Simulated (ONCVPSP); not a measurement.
# Sulfur: generating and testing an ONCV potential

Do these settings give a usable potential? It is generated, then checked for transferability, scattering, ghosts and hardness.

Method: ONCVPSP 4.0.1.1 (patched build), PBEsol, scalar-relativistic.

### Step 1. The atom and the settings

Typed settings, in words:

| Quantity | Value |
| --- | --- |
| element | sulfur (S, Z = 16) |
| type | optimised norm-conserving Vanderbilt (ONCV) |
| frozen core | [Ne] |
| valence charge | 6 |
| reference configuration | 3s2 3p4 |
| partial waves | 3s: rc 1.55 bohr, ncon 4, nbas 7, qcut 5.3 1/bohr, 3 projectors, debl 1.5 Ha; 3p: rc 1.25 bohr, ncon 4, nbas 7, qcut 7.4 1/bohr, 2 projectors, debl 0.3 Ha; d scattering state at 0.25 Ha: rc 1.50 bohr, ncon 3, nbas 6, qcut 7.1 1/bohr, 1 projector |
| local potential | polynomial inside 1.10 bohr (lpopt 5, dvloc0 6 Ha) |
| core correction | not asked for |

The outer shells as boxes (Hund's rule for the drawing; the calculation is spin-unpolarised):

```
[Ne] core
3s [↑↓]
3p [↑↓][↑ ][↑ ]
```

An earlier all-electron run gives the scale for the radii.

All-electron outer shells of the reference configuration (PBEsol, scalar-relativistic, ld1.x):

```
shell  level (eV)  outermost node (bohr)  outermost maximum (bohr)
   2s     -211.24                   0.13                      0.39
   2p     -156.32                      –                      0.33
   3s      -17.19                   0.60                      1.40
   3p       -6.98                   0.58                      1.61
```

### Step 2. Generation

S.dat

```
# ATOM AND REFERENCE CONFIGURATION
# atsym  z   nc   nv     iexc    psfile
  S 16.00    3    2  -116133      upf
#
#   n    l    f
    1    0    2.00
    2    0    2.00
    2    1    6.00
    3    0    2.00
    3    1    4.00
#
# PSEUDOPOTENTIAL AND OPTIMIZATION
# lmax
    2
#
#   l,   rc,      ep,       ncon, nbas, qcut
    0    1.55    0.00    4    7    5.30
    1    1.25    0.00    4    7    7.40
    2    1.50    0.25    3    6    7.10
#
# LOCAL POTENTIAL
# lloc, lpopt,  rc(5),   dvloc0
    4    5    1.10    6.00
#
# VANDERBILT-KLEINMAN-BYLANDER PROJECTORs
# l, nproj, debl
    0    3    1.50
    1    2    0.30
    2    1    3.30
#
# MODEL CORE CHARGE
# icmod, fcfact, rcfact
    0    0.00    0.00
#
# LOG DERIVATIVE ANALYSIS
# epsh1, epsh2, depsh
   -2.00    5.00    0.02
#
# OUTPUT GRID
# rlmax, drl
    6.00    0.01
#
# TEST CONFIGURATIONS
# ncnf
    4
# nvcnf
#   n    l    f
    2
    3    0    2.00
    3    1    3.00
#
    2
    3    0    2.00
    3    1    2.00
#
    2
    3    0    2.00
    3    1    1.00
#
    2
    3    0    2.00
    3    1    0.00
#
```

Started as:

```console
$ oncvpsp.x < S.dat > S.out
```

The output, S.out (without the consistency checks and plot data):

```text
ONCVPSP  (Optimized Norm-Conservinng Vanderbilt PSeudopotential)
scalar-relativistic version 4.0.1.1, modified

#   n    l    f        energy (Ha)
    1    0    2.00    -8.8262478E+01
    2    0    2.00    -7.7629830E+00
    2    1    6.00    -5.7445831E+00
    3    0    2.00    -6.3187900E-01
    3    1    4.00    -2.5645142E-01

Reference configufation results
  iterations    23
  all-electron total energy (Ha)   -3.98405760D+02

Begin loop to  construct optimized pseudo wave functions
and semi-local pseudopoentials for all angular momenta

   Wellstate for l =  0  n =  4
     eigenvalue =   0.8681
     asymptotic potential =   1.3681
     half-point radius =  3.0274

   Wellstate for l =  0  n =  5
     eigenvalue =   2.3681
     asymptotic potential =   2.8681
     half-point radius =  3.3671

Calculating optimized projector #   1

 for l=   0

    Fraction of norm inside rc  0.465407
    Optimizing pswf for qcut=   5.30 a_B^-1,  ecut=  14.06 Ha
    Residual kinetic energy error=  3.81D-04 Ha

    Energy error per electron        Cutoff
         Ha          eV             Ha
         0.01000     0.27211        8.91
         0.00100     0.02721       12.49
         0.00010     0.00272       26.28
         0.00001     0.00027       48.31

Calculating optimized projector #   2

 for l=   0

    Fraction of norm inside rc  0.172693
    Optimizing pswf for qcut=   5.30 a_B^-1,  ecut=  14.06 Ha
    Residual kinetic energy error=  5.40D-04 Ha

    Energy error per electron        Cutoff
         Ha          eV             Ha
         0.01000     0.27211        9.37
         0.00100     0.02721       13.09
         0.00010     0.00272       23.99
         0.00001     0.00027       61.50

Calculating optimized projector #   3

 for l=   0

    Fraction of norm inside rc  0.093018
    Optimizing pswf for qcut=   5.30 a_B^-1,  ecut=  14.06 Ha
    Residual kinetic energy error=  1.29D-03 Ha

    Energy error per electron        Cutoff
         Ha          eV             Ha
         0.01000     0.27211       10.38
         0.00100     0.02721       14.94
         0.00010     0.00272       49.29
         0.00001     0.00027       87.51

   Wellstate for l =  1  n =  4
     eigenvalue =   0.0435
     asymptotic potential =   0.5435
     half-point radius = 23.1294

Calculating optimized projector #   1

 for l=   1

    Fraction of norm inside rc  0.163100
    Optimizing pswf for qcut=   7.41 a_B^-1,  ecut=  27.47 Ha
    Residual kinetic energy error=  2.79D-04 Ha

    Energy error per electron        Cutoff
         Ha          eV             Ha
         0.01000     0.27211        4.10
         0.00100     0.02721        7.34
         0.00010     0.00272       71.82
         0.00001     0.00027       96.16

Calculating optimized projector #   2

 for l=   1

    Fraction of norm inside rc  0.010648
    Optimizing pswf for qcut=   7.41 a_B^-1,  ecut=  27.47 Ha
    Residual kinetic energy error=  2.47D-05 Ha

    Energy error per electron        Cutoff
         Ha          eV             Ha
         0.01000     0.27211        2.06
         0.00100     0.02721        4.01
         0.00010     0.00272       10.52
         0.00001     0.00027       75.92

   Wellstate for l =  2  n =  3
     eigenvalue =   0.2500
     asymptotic potential =   0.7500
     half-point radius =  4.9938

Calculating optimized projector #   1

 for l=   2

    Fraction of norm inside rc  0.133757
    Optimizing pswf for qcut=   7.09 a_B^-1,  ecut=  25.12 Ha
    Residual kinetic energy error=  5.80D-05 Ha

    Energy error per electron        Cutoff
         Ha          eV             Ha
         0.01000     0.27211       12.46
         0.00100     0.02721       18.77
         0.00010     0.00272       23.83
         0.00001     0.00027       56.97

Construct Vanderbilt / Kleinmman-Bylander projectors

B matrix Hermiticity error, ll=   0
   1   2    1.0191E-04
   1   3   -1.8257E-04
   2   3    7.5201E-05

  Orthonormal projector coefficients  5.2661E+01  3.6516E+00  5.9657E-01

B matrix Hermiticity error, ll=   1
   1   2    3.6640E-06

  Orthonormal projector coefficients -3.0261E+01  1.1427E+00

Pseudoatom total energy  -10.060157

Diagnostic tests using Vanderbilt-Kleinman-Bylander pseudopotentials
  1 or more projectors used as specified by nproj input data

   l    rcore       rmatch      e in        delta e   norm test  slope test

   0   1.5559626   1.6032050  -0.6318790  -0.0000051   1.0000417   1.0000638
   0   1.5559626   1.6032050   0.8681210   0.0000009   1.0001572   1.0001572
   0   1.5559626   1.6032050   2.3681210   0.0000069   1.0002382   1.0002382

   1   1.2545034   1.2925929  -0.2564514   0.0000060   1.0000383   1.0000263
   1   1.2545034   1.2925929   0.0435486   0.0000162   1.0001283   1.0001283

   2   1.5011057   1.5466825   0.2500000  -0.0000936   1.0000043   1.0000043

 Testing for bound ghosts
   n   l    E NL Schr. Eq   E Basis Diag.   E Cutoff

   1   0       -0.631884       -0.628617    107.84

       1                       -3.172333    139.70  WARNING - GHOST(-)
   2   1       -0.256445       -0.197672    139.70

 Testing for highly-localized positive-energy ghosts
       l    <radius>/rc     E Basis Diag.   E Cutoff

       0        0.312661       66.721938    107.84  WARNING - GHOST(+)

       0        0.595997      115.472957    107.84  WARNING - GHOST(+)

Test configuration 0

   n   l     f        eae           eps        diff
   1   0  2.0000  -88.26247830
   2   0  2.0000   -7.76298304
   2   1  6.0000   -5.74458307
   3   0  2.0000   -0.63187900   -0.63188405   -5.05D-06
   3   1  4.0000   -0.25645142   -0.25644544    5.98D-06

    Total energies and differences
      AE_ref= -3.98405760D+02  AE_tst= -3.98405760D+02  dif=  0.00D+00
      PS_ref= -1.00601574D+01  PS_tst= -1.00601574D+01  dif= -1.95D-14
      PSP excitation error=  1.95D-14

Test configuration 1

   n   l     f        eae           eps        diff
   1   0  2.0000  -88.70235913
   2   0  2.0000   -8.19387787
   2   1  6.0000   -6.17642025
   3   0  2.0000   -1.01275304   -1.01261248    1.41D-04
   3   1  3.0000   -0.61576760   -0.61564514    1.22D-04

    Total energies and differences
      AE_ref= -3.98405760D+02  AE_tst= -3.97974570D+02  dif=  4.31D-01
      PS_ref= -1.00601574D+01  PS_tst= -9.62897723D+00  dif=  4.31D-01
      PSP excitation error=  1.03D-05

Test configuration 2

   n   l     f        eae           eps        diff
   1   0  2.0000  -89.23418351
   2   0  2.0000   -8.70741313
   2   1  6.0000   -6.69178407
   3   0  2.0000   -1.44498303   -1.44415205    8.31D-04
   3   1  2.0000   -1.02662573   -1.02586746    7.58D-04

    Total energies and differences
      AE_ref= -3.98405760D+02  AE_tst= -3.97157223D+02  dif=  1.25D+00
      PS_ref= -1.00601574D+01  PS_tst= -8.81195067D+00  dif=  1.25D+00
      PSP excitation error=  3.31D-04

Test configuration 3

   n   l     f        eae           eps        diff
   1   0  2.0000  -89.84911961
   2   0  2.0000   -9.29321392
   2   1  6.0000   -7.28043621
   3   0  2.0000   -1.91719785   -1.91449685    2.70D-03
   3   1  1.0000   -1.47860805   -1.47602015    2.59D-03

    Total energies and differences
      AE_ref= -3.98405760D+02  AE_tst= -3.95907754D+02  dif=  2.50D+00
      PS_ref= -1.00601574D+01  PS_tst= -7.56394272D+00  dif=  2.50D+00
      PSP excitation error=  1.79D-03

Test configuration 4

   n   l     f        eae           eps        diff
   1   0  2.0000  -90.54215536
   2   0  2.0000   -9.94498981
   2   1  6.0000   -7.93620840
   3   0  2.0000   -2.42003921   -2.41325323    6.79D-03

    Total energies and differences
      AE_ref= -3.98405760D+02  AE_tst= -3.94189389D+02  dif=  4.22D+00
      PS_ref= -1.00601574D+01  PS_tst= -5.84987969D+00  dif=  4.21D+00
      PSP excitation error=  6.09D-03
```

It took 4.2 s on 1 thread of Neoverse-N1, shared host.

All-electron and pseudo partial waves u(r) = r·R(r), from the program's wave files:

```csv
r (bohr),3p AE,3p PS,3s AE,3s PS
0.078,-0.1164,0.0056,0.1751,0.0152
0.155,-0.2577,0.0212,-0.0978,0.0336
0.232,-0.3255,0.0457,-0.3200,0.0582
0.310,-0.3186,0.0780,-0.4060,0.0914
0.388,-0.2570,0.1169,-0.3741,0.1339
0.465,-0.1640,0.1613,-0.2676,0.1851
0.542,-0.0553,0.2106,-0.1219,0.2448
0.620,0.0592,0.2639,0.0398,0.3124
0.698,0.1705,0.3182,0.1987,0.3854
0.775,0.2726,0.3713,0.3428,0.4605
0.852,0.3646,0.4236,0.4691,0.5359
0.930,0.4465,0.4761,0.5768,0.6095
1.008,0.5168,0.5282,0.6642,0.6767
1.085,0.5749,0.5778,0.7312,0.7339
1.162,0.6224,0.6226,0.7804,0.7796
1.240,0.6603,0.6602,0.8141,0.8128
1.318,0.6888,0.6887,0.8334,0.8328
1.395,0.7087,0.7087,0.8407,0.8404
1.472,0.7215,0.7215,0.8380,0.8379
1.550,0.7281,0.7281,0.8270,0.8270
1.628,0.7292,0.7292,0.8094,0.8093
1.705,0.7257,0.7257,0.7868,0.7868
1.782,0.7183,0.7183,0.7604,0.7604
1.860,0.7076,0.7076,0.7308,0.7307
1.938,0.6943,0.6943,0.6991,0.6991
2.015,0.6789,0.6789,0.6666,0.6666
```

### Step 3. Transferability, from the output's test configurations

Excitation and ionisation energies from 3s2 3p4, with the error of the potential.

```tsv
valence configuration	charge	ΔE all-electron (eV)	error AE − PS (meV)
3s2 3p3	+1	11.733	+0.3
3s2 3p2	+2	33.974	+9.0
3s2 3p1	+3	67.974	+49
3s2 3p0	+4	114.733	+166
```

### Step 4. Logarithmic derivatives

Taken from the files of the generation run. The phase is arctan(r·R′/R) of the radial function R, unwrapped, with energies in Ha. A pole is an energy at which the radial function vanishes at the test radius. The pseudo phase is shifted by a multiple of π to meet the all-electron one at the reference energy. Levels narrower than the energy grid can be missing from the poles. The last column is the largest difference on the grid between −0.5 and +0.5 Ha.

```tsv
channel	radius (bohr)	reference (Ha)	poles AE	poles PS	window around the reference with phases within 0.05 rad (Ha)	largest difference near zero (rad)
s	1.57	-0.63	1.73	1.73	the whole range	0.000
p	1.27	-0.26	none	none	the whole range	0.000
d	1.52	0.25	2.77	2.91	below 3.8	0.002
```

Phases (rad) along the scan:

```csv
E (Ha),d AE,d PS,s AE,s PS
-1.98,1.105,1.107,0.628,0.628
-1.62,1.042,1.044,0.271,0.271
-1.26,0.954,0.956,-0.236,-0.236
-0.90,0.822,0.824,-0.709,-0.709
-0.54,0.612,0.614,-1.018,-1.018
-0.18,0.267,0.268,-1.204,-1.204
0.18,-0.224,-0.224,-1.323,-1.323
0.54,-0.697,-0.696,-1.406,-1.406
0.90,-1.015,-1.013,-1.468,-1.468
1.26,-1.212,-1.207,-1.517,-1.517
1.62,-1.340,-1.333,-1.559,-1.559
1.98,-1.431,-1.421,-1.596,-1.596
2.34,-1.502,-1.488,-1.631,-1.631
2.70,-1.561,-1.543,-1.666,-1.666
3.06,-1.615,-1.590,-1.703,-1.703
3.42,-1.668,-1.633,-1.744,-1.744
3.78,-1.726,-1.677,-1.794,-1.794
4.14,-1.795,-1.722,-1.857,-1.857
4.50,-1.888,-1.773,-1.944,-1.946
4.86,-2.029,-1.834,-2.077,-2.082
```

### Step 5. Convergence and ghost test

From the same output: the cutoffs (Ha) at which the residual kinetic energy of the hardest occupied pseudo-wave falls to 1 and 0.1 mHa per electron are 12 Ha and 72 Ha.

The program's own ghost test: GHOST(-) flagged for p at -86.3 eV; GHOST(+) flagged for s at 1815.6 eV, s at 3142.2 eV.

Cutoff (Ha) at which the first wave of each channel reaches a given error (Ha per electron):

```csv
error,s,p,d
1.0e-02,8.9,4.1,12.5
3.2e-03,10.9,5.2,15.8
1.0e-03,12.5,7.3,18.8
3.2e-04,14.6,26.5,21.4
1.0e-04,26.3,71.8,23.8
3.2e-05,43.0,87.2,33.1
1.0e-05,48.3,96.2,57.0
```

### Step 6. Outcome

| quantity | value |
| --- | --- |
| cutoffs for 1 and 0.1 mHa per electron, occupied waves | 12 Ha and 72 Ha |
| bound ghosts | p at -86.32 eV |
| GHOST(+) flags | s at 1816 eV (1 near or above the test basis's cutoff) |
| largest test error (AE − PS) | +166 meV, for 3s2 3p0 |
| largest phase difference near zero energy, channels read | 0.002 rad |

**Reading.** A bound ghost (p) makes it unfit for use: electrons can fall into a state that the atom doesn't have. By total energies transferability is fair for so large an energy: the largest error is 166 meV on 114.7 eV, for 3s2 3p0. That test lies far up in energy; among those under 40 eV, nearer to bonding, the largest error is 9.0 meV. It counts as soft on the atom at that tolerance, with 12 Ha needed at the looser tolerance. The tighter tolerance needs 72 Ha, and converged work needs a cutoff nearer that. At the looser tolerance the 3s wave is the slowest; 3p needs 7 Ha. That counts occupied waves only; other projectors can need more. Near zero energy the phases of the channels with partial waves agree within 0.002 rad. The program also flags highly localised states, GHOST(+) (s). All of this concerns the isolated atom, not yet a solid.
